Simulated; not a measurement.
# MoS2 sheet: levels of theory, part 2 of 3

The task, for MoS2 sheet: compare levels of theory; the runs are relaxing the atoms and single point.

DFT PBE+D3(BJ), scalar-relativistic, plane waves, PAW, and further levels as typed in the inputs. Earlier steps stand in the parts before.

## Step 5: Single point: r2SCAN

It takes the final geometry of step 2.

Contents of input.yaml:

```yaml
crystal:
  lattice:
    - [3.16, 0.0, 0.0]
    - [-1.58, 2.736640276, 0.0]
    - [0.0, 0.0, 19.13]
  atoms:
    - { symbol: S, position: [0.6666666667, 0.3333333333, 0.4181591384] }
    - { symbol: Mo, position: [0.3333333333, 0.6666666667, 0.4999999952] }
    - { symbol: S, position: [0.6666666667, 0.3333333333, 0.5818408664] }
scf:
  occupations: { method: fixed }
  n_extra_bands: 6
output:
  eigenvalues: true
  write_density: true
  write_potential: true
  elf: true
  volumetric_format: npy
kpoints:
  mp_grid: { grid: [12, 12, 1] }
efield:
  axis: 3
  dipole_correction: true
hamiltonian:
  xc: r2scan
```

Launch:

```console
$ dft run input.yaml --threads 4 --pin off --max-ram 11264MiB --backend cpu --events-out ev --progress --plain --runs-dir out
```

Standard output:

```text
Warning: RAYON_NUM_THREADS=4 ignored (pool sized by the plan → 4); use --threads N
scf.n_extra_bands = 6 over 13 filled bands (N_el = 26.0): the run solves 19 bands
Engine: dft, aarch64-unknown-linux-gnu
Pseudopotentials: kind: paw
Pseudopotential: S, paw, valence charge 6, recommended cutoff 500 eV (meta_gga), S.paw
Pseudopotential: Mo, paw, valence charge 14, recommended cutoff 500 eV (meta_gga), Mo.paw
Functional definition: r2SCAN
  parameter k0 = 0.174
  parameter k1 = 0.065
  parameter a1 = 4.9479
  exchange = r2scan_x(k0 = k0, k1 = k1, a1 = a1)
  correlation = r2scan_c
Crystal: 3 atoms, lattice volume = 165.432 Å³
Basis set: ecut = 500 eV, 4149 PW (Γ), exchange–correlation on 96×96×576 points (64 copies of the dense FFT grid, shifted against one another)
Bands: 19, of which v1, the nominal top of the filled ones, is band 13 counted from 1 (12 counted from 0)
Symmetry: 6 space group operations
k-points: 19 of 144 (time reversal used)
Non-local potential: S, projectors of the file, l = 0: 2, l = 1: 2, l = 2: 2
Non-local potential: Mo, projectors of the file, l = 0: 3, l = 1: 2, l = 2: 2, l = 3: 1
PAW form: soft (Blöchl's): semilocal exchange-correlation on the pseudo side does not see the compensation charge
PAW frozen core: S, regenerated for the run's functional (the file was generated under x = pbe(κ = 0.804, μ = 0.2195149727645171), c = pbe(β = 0.06672455060314922))
PAW frozen core: Mo, regenerated for the run's functional (the file was generated under x = pbe(κ = 0.804, μ = 0.2195149727645171), c = pbe(β = 0.06672455060314922))
PAW one-centre angular grid: S, 302 points (default); XC on 160 Gauss nodes
PAW one-centre angular grid: Mo, 590 points (default); XC on 160 Gauss nodes
Initial density: superposition of atomic densities (neutral atoms: chi_scale 0, normalization atom), corrected by the library's trained network
Initial wavefunctions: pseudopotential atomic-orbital guess
Functional: x = r2scan, c = r2scan; τ floored in thin density (d = 2e-4 eV/Å³)
SCF iter   1: F=—  HF=-6782.066372 eV  |F-HF|=—  |Δ(HF+E_count)|=         —  Δρ=5.47e-3  dr2=5.04e-2  dr2_τ=5.10e-2  ethr=1.77e-3  p=-0.000 e·Å  D=-1.26e-8 V/Å  ΔV_dip=0.00 eV  dr2_dipole=9.97e-10  V_vac-E_F(+/−)=6.08/6.08 eV  ⟨swp⟩=6.0  Hψ=1836  notcnv=0  defer=69
efield: sawtooth ramp at fractional position 0.9500 (placed from the atoms, in the widest stretch of the axis that holds none; the zero of the levels goes with the place), width 0.1000; the density the first Hamiltonian is built on has a dipole p = -0.000 e·Å; the dipole correction subtracts the counter field D = -1.26e-8 V/Å, which shifts the + side's vacuum level by +0.00 eV against the − side's; the planar-averaged density in the ramp window peaks in size at 4.9e-5 e/Å³
preconditioner: auto → none  [insulator: Δε(μ)=1.858 eV  Ē_g=10.067 eV  n_scr=12 (ndim 8)  ℏωp=12.2 eV  f_vac=0.647  ε∞_Penn≈2.5]
SCF iter   2: F=—  HF=-6782.134861 eV  |F-HF|=—  |Δ(HF+E_count)|=   6.85e-2  Δρ=6.14e-3  dr2=1.74e-1  dr2_τ=1.14e-2  ethr=1.94e-4  p=-0.000 e·Å  D=-2.34e-5 V/Å  ΔV_dip=0.00 eV  dr2_dipole=1.25e-8  V_vac-E_F(+/−)=6.48/6.48 eV  ⟨swp⟩=3.6  Hψ=971  notcnv=0  defer=75  κ⁻¹=1.0e0(r=1)
SCF iter   3: F=—  HF=-6782.113937 eV  |F-HF|=—  |Δ(HF+E_count)|=   2.09e-2  Δρ=2.72e-3  dr2=1.95e-2  dr2_τ=9.44e-4  ethr=1.94e-4  p=0.000 e·Å  D=1.02e-5 V/Å  ΔV_dip=-0.00 eV  dr2_dipole=1.21e-8  V_vac-E_F(+/−)=6.08/6.09 eV  ⟨swp⟩=3.2  Hψ=568  notcnv=0  defer=76  κ⁻¹=3.1e-2(r=2)
SCF iter   4: F=—  HF=-6782.113638 eV  |F-HF|=—  |Δ(HF+E_count)|=   3.00e-4  Δρ=1.05e-3  dr2=5.33e-4  dr2_τ=4.27e-5  ethr=7.51e-5  p=-0.000 e·Å  D=-4.37e-5 V/Å  ΔV_dip=0.00 eV  dr2_dipole=8.58e-8  V_vac-E_F(+/−)=6.17/6.17 eV  ⟨swp⟩=2.1  Hψ=498  notcnv=0  defer=76  κ⁻¹=7.8e-4(r=3)
SCF iter   5: F=—  HF=-6782.114839 eV  |F-HF|=—  |Δ(HF+E_count)|=   1.20e-3  Δρ=1.40e-4  dr2=3.60e-5  dr2_τ=2.84e-6  ethr=2.05e-6  p=0.000 e·Å  D=3.56e-4 V/Å  ΔV_dip=-0.01 eV  dr2_dipole=6.29e-6  V_vac-E_F(+/−)=6.14/6.15 eV  ⟨swp⟩=2.8  Hψ=717  notcnv=0  defer=76  κ⁻¹=9.7e-5(r=4)
SCF iter   6: F=—  HF=-6782.114843 eV  |F-HF|=—  |Δ(HF+E_count)|=   3.87e-6  Δρ=1.10e-4  dr2=1.32e-4  dr2_τ=1.57e-6  ethr=1.38e-7  p=-0.001 e·Å  D=-8.57e-4 V/Å  ΔV_dip=0.02 eV  dr2_dipole=3.62e-5  V_vac-E_F(+/−)=6.15/6.14 eV  ⟨swp⟩=2.8  Hψ=582  notcnv=0  defer=75  κ⁻¹=5.4e-5(r=5)
SCF iter   7: F=—  HF=-6782.114829 eV  |F-HF|=—  |Δ(HF+E_count)|=   1.40e-5  Δρ=4.20e-5  dr2=2.09e-6  dr2_τ=1.03e-7  ethr=1.38e-7  p=0.000 e·Å  D=6.78e-5 V/Å  ΔV_dip=-0.00 eV  dr2_dipole=2.04e-7  V_vac-E_F(+/−)=6.15/6.15 eV  ⟨swp⟩=2.1  Hψ=404  notcnv=0  defer=75  κ⁻¹=3.2e-6(r=6)
SCF iter   8: F=—  HF=-6782.114833 eV  |F-HF|=—  |Δ(HF+E_count)|=   4.07e-6  Δρ=1.02e-5  dr2=1.29e-7  dr2_τ=2.50e-8  ethr=8.03e-9  p=0.000 e·Å  D=3.67e-6 V/Å  ΔV_dip=-0.00 eV  dr2_dipole=8.11e-10  V_vac-E_F(+/−)=6.15/6.15 eV  ⟨swp⟩=2.1  Hψ=560  notcnv=0  defer=76  κ⁻¹=1.6e-7(r=7)
SCF iter   9: F=-6782.114834 eV  HF=-6782.114834 eV  |F-HF|=7.02e-8  |Δ(HF+E_count)|=   6.21e-7  Δρ=3.74e-6  dr2=1.24e-8  dr2_τ=2.44e-9  ethr=3.85e-10  p=0.000 e·Å  D=4.27e-6 V/Å  ΔV_dip=-0.00 eV  dr2_dipole=6.07e-13  V_vac-E_F(+/−)=6.15/6.15 eV  ⟨swp⟩=13.7  Hψ=2195  notcnv=0
SCF 1 converged in 9 iterations: F = -6782.114834 eV  dr2 = 1.24e-8
WARN: The output density's exchange-correlation potential varies sharply where the density is thin. Do not read a vacuum level from v_tot or v_xc, or from such a field of the output density. On a cell that repeats whose density bears no net charge and no dipole along the vacuum's axis use v_es (v_loc + v_h of the components); under efield.dipole_correction with no amplitude use v_es + v_field, which holds any external_charges[].barrier, or the levels of the report's work_function block, which leave it out; under a non-zero efield.amplitude the vacuum is tilted and has no level; on a cell that repeats and bears such a dipole with no correction it is tilted too, and efield.dipole_correction with no amplitude gives each side of its ramp a level where efield: is served; in a cell that repeats whose density bears a net charge (total_charge, or a fill off its count) it is curved and has none; of a slab under crystal.periodic whose density bears no net charge use v_es, which has a level on each side, short of where the two are joined; of another it falls or rises all the way out and has none; of a slab beside external_charges read slab_vacuum_level instead, which it has where they leave it neutral. The grid or the basis barely resolves most such structure, and the values can differ between equally converged runs; as a rule a tighter scf.convergence.dr2_threshold does not remove it. Where the density itself ripples (under the LDA too) a higher basis.ecutwfc lessens it. The files hold the spikes' plane waves up to the density's cutoff. Files: v_tot_of_output_density and the like, and their columns of v_z.tsv (output.write_potential); v_xc_of_output_density and the like, and their columns of v_comp_z.tsv (output.write_potential_components). Measured: with its Gaussian average of σ = 0.25 Å subtracted twice, the exchange-correlation potential is over 0.1 eV at 646 of the grid points where the equally averaged density (valence and model cores) is under 1e-3 e/Å³, and 0.247 eV at the most among them, at an averaged density of 2.0e-9 e/Å³. The input density's (outcome.potential() and, of a run that writes arrays, v_tot and v_xc) is over 0.1 eV, so measured, at 905 points of its own thin density, 0.510 eV at the most. See output.write_potential in the manual, Limitations
SCF converged after 9 iterations
Stability not checked: this state was not tested for a lower state beside it, because the mixer in use, unlike msr1, does not test its closes by its own steps (another_mixer; see scf.mixing.algorithm and scf.lower_state_search)
Free energy (F): -6782.114834 eV
Harris-Foulkes:  -6782.114834 eV  (|F-HF|=7.02e-8)
Internal energy: -6782.114834 eV  (E = F + TS)
E sigma→0 (E₀):  -6782.114834 eV
Fermi energy:    -0.890879 eV
Dipole field:    D = 0.000003 V/Å  (p = 0.000003 e·Å, saw-weighted, corrected)
Work function:   Φ+ = 6.1456 eV   Φ− = 6.1457 eV
Levels:          The Fermi level and band energies are counted from a zero that moves with the ramp; work functions are not
--- Per-component energies (eV) ---
  E_band       = -460.498494
  E_kinetic    = 654.688975
  E_local      = -15195.468377  (includes V_loc(G=0)·N_el)
  E_nonlocal   = 198.395056
  E_hartree    = 7228.051501
  E_xc         = -362.483452
  E_vxc        = -446.074414  (∫ρ·V_xc dr)
  E_paw        = -4435.826842  (= ΣΔE_a)
  E_vpaw       = -154.133156  (= ΣTr[D̂ρ^β])
  E_aug_tail   = 0.000009  (compensation charges beyond the density's cutoff)
  E_vtau       = 25.993908  (kinetic-family band-sum trace: ∫τ·v_τ [+ j·A + Jᵃ·Aᵃ] dr)
  E_efield     = 0.000000  (sawtooth field / dipole correction)
  E_vefield    = 0.000000  (∫n·V_field dr)
  E_ewald      = 5130.969033
  E_core_change = -0.440737  (= ΣΔE_core)
  E_smearing   = -0.000000  (= −TS)
  E_closure    = -0.000000  (closes the sum)
  Σ components = -6782.114834   (vs F -6782.114834, Δ=0.00e0)
--- Band table (eV; the first three rows and the last of 19) ---
  k-point 0: bands = ["-63.6911", "-37.1004", "-36.8617", "-36.8617", "-15.7154", "-14.3390", "-6.7799", "-3.6078", "-3.6078", "-2.8319", "-2.4503", "-2.4503", "-0.9261", "2.1218", "2.1218", "2.3465", "2.3465", "5.1030", "5.3814"]
  k-point 1: bands = ["-63.6881", "-37.0945", "-36.8910", "-36.8683", "-15.6055", "-14.2944", "-6.6554", "-3.8455", "-3.4946", "-3.3150", "-2.6234", "-2.1386", "-0.9761", "2.0020", "2.0618", "2.2232", "2.3098", "5.2613", "5.5192"]
  k-point 2: bands = ["-63.6798", "-37.0783", "-36.9704", "-36.8863", "-15.2929", "-14.1677", "-6.3432", "-4.3920", "-3.9902", "-3.1797", "-3.0317", "-2.0546", "-1.2077", "1.5986", "1.9388", "1.9730", "2.7395", "5.6786", "5.9236"]
  k-point 18: bands = ["-63.6403", "-37.1812", "-37.1329", "-37.0005", "-13.4156", "-13.3815", "-6.5695", "-5.7208", "-5.1396", "-4.6006", "-3.9287", "-3.2136", "-0.8909", "0.9724", "2.3740", "2.9261", "4.4071", "6.8011", "7.2231"]
```

Wall time 3.7 s (4 threads of Arm Neoverse V2, shared host); peak memory 0.69 GiB.

Density in a lattice plane of the grid's cell (edges 3.16 and 19.13 Å, at 0.333 of the third edge), which holds S.

Values in e/Å³, 12 rows by 6 columns:
```
0.00 0.00 0.00 0.00 0.00 0.00
0.00 0.00 0.00 0.00 0.00 0.00
0.00 0.00 0.00 0.00 0.00 0.00
0.02 0.01 0.02 0.04 0.05 0.04
0.43 0.16 0.45 1.07 0.14 1.02
0.50 1.01 0.57 0.26 0.23 0.26
0.43 0.16 0.45 1.07 0.14 1.02
0.02 0.01 0.02 0.04 0.05 0.04
0.00 0.00 0.00 0.00 0.00 0.00
0.00 0.00 0.00 0.00 0.00 0.00
0.00 0.00 0.00 0.00 0.00 0.00
0.00 0.00 0.00 0.00 0.00 0.00
```
Columns run along the first of these edges and rows up along the second, over one cell in 6 and 12 even steps from the bottom left corner. Atoms in the plane (fractional): S at (0.67, 0.42), S at (0.67, 0.58).

ELF in the same plane.

Values, 12 rows by 6 columns:
```
0.00 0.00 0.00 0.00 0.00 0.00
0.00 0.00 0.00 0.00 0.00 0.00
0.00 0.00 0.00 0.00 0.01 0.00
0.16 0.01 0.18 0.70 0.80 0.69
0.73 0.17 0.71 0.65 0.01 0.63
0.22 0.44 0.25 0.15 0.15 0.15
0.73 0.17 0.71 0.65 0.01 0.63
0.16 0.01 0.18 0.70 0.80 0.69
0.00 0.00 0.00 0.00 0.01 0.00
0.00 0.00 0.00 0.00 0.00 0.00
0.00 0.00 0.00 0.00 0.00 0.00
0.00 0.00 0.00 0.00 0.00 0.00
```
Columns run along the first of these edges and rows up along the second, over one cell in 6 and 12 even steps from the bottom left corner. Atoms in the plane (fractional): S at (0.67, 0.42), S at (0.67, 0.58).

Both are smooth fields of the valence electrons: close to the nuclei they are not physical.

Maxima of ELF outside the ion cores: 0.95 beside S, off the lines to its neighbours, 0.8 Å from S; 0.86 on the S–Mo line, 0.8 Å from S; 0.48 between the atoms, 1.8 Å from Mo.

## Step 6: Single point: PBE with spin-orbit coupling

It takes the final geometry of step 2.

Edit input.yaml of step 5 so:

```diff
@@ -14,6 +14,2 @@
   eigenvalues: true
-  write_density: true
-  write_potential: true
-  elf: true
-  volumetric_format: npy
 kpoints:
@@ -24,2 +20,6 @@
 hamiltonian:
-  xc: r2scan
+  xc: pbe
+  pseudopotentials: { kind: paw_fr }
+magnetization:
+  noncollinear: true
+  spin_orbit: true
```

Launch:

```console
$ dft run input.yaml --threads 4 --pin off --max-ram 11264MiB --backend cpu --events-out ev --progress --plain --runs-dir out
```

Standard output, cut to the lines that bear on the results:

```text
[...]
SCF converged after 12 iterations
Stability not checked: this state was not tested for a lower state beside it, because the mixer in use, unlike msr1, does not test its closes by its own steps (another_mixer; see scf.mixing.algorithm and scf.lower_state_search)
Magnetization: |M| = 0.0000 μB,  M = (+0.0000, +0.0000, +0.0000) μB
Absolute magnetization: 0.0000 μB (∫|m|)
[...]
  site 2: m = (+0.0000, +0.0000, +0.0000) μB, |m| = 0.0000 μB  (R = 0.99 Å)
Free energy (F): -6763.988495 eV
[...]
E sigma→0 (E₀):  -6763.988495 eV
Fermi energy:    -0.624088 eV
Dipole field:    D = -0.000002 V/Å  (p = -0.000001 e·Å, saw-weighted, corrected)
Work function:   Φ+ = 5.8544 eV   Φ− = 5.8544 eV
Levels:          The Fermi level and band energies are counted from a zero that moves with the ramp; work functions are not
[...]
--- Band table (eV; the first three rows and the last of 19) ---
[...]
```

Wall time 7 s (4 threads of Arm Neoverse V2, shared host); peak memory 0.84 GiB.

## Step 7: Single point: HSE06, no spin, mesh 6×6×1

It takes the final geometry of step 2.

Edit input.yaml of step 6 so:

```diff
@@ -15,3 +15,3 @@
 kpoints:
-  mp_grid: { grid: [12, 12, 1] }
+  mp_grid: { grid: [6, 6, 1] }
 efield:
@@ -20,6 +20,2 @@
 hamiltonian:
-  xc: pbe
-  pseudopotentials: { kind: paw_fr }
-magnetization:
-  noncollinear: true
-  spin_orbit: true
+  xc: hse06
```

Launch:

```console
$ dft run input.yaml --threads 4 --pin off --max-ram 11264MiB --backend cpu --events-out ev --progress --plain --runs-dir out
```

Standard output, cut to the lines that bear on the results:

```text
Warning: RAYON_NUM_THREADS=4 ignored (pool sized by the plan → 4); use --threads N
scf.n_extra_bands = 6 over 13 filled bands (N_el = 26.0): the run solves 19 bands
[...]
[... 3 set-up lines as earlier in the session ...]
Functional definition: HSE06
[...]
Fermi energy:    -1.110687 eV
Dipole field:    D = -0.000001 V/Å  (p = -0.000001 e·Å, saw-weighted, corrected)
Work function:   Φ+ = 6.3573 eV   Φ− = 6.3573 eV
Levels:          The Fermi level and band energies are counted from a zero that moves with the ramp; work functions are not
[...]
--- Band table (eV; the first three rows and the last of 7) ---
  k-point 0: bands = ["-65.9690", "-38.7145", "-38.4377", "-38.4377", "-16.8828", "-15.4256", "-7.5567", "-4.1147", "-4.1147", "-3.2826", "-2.7674", "-2.7674", "-1.2263", "2.4499", "2.4499", "2.6849", "2.6849", "4.8369", "5.0590"]
[...]
```

It took 10 s on 4 threads of Arm Neoverse V2, shared host; peak memory 1.6 GiB.

[end of part 2 of 3]
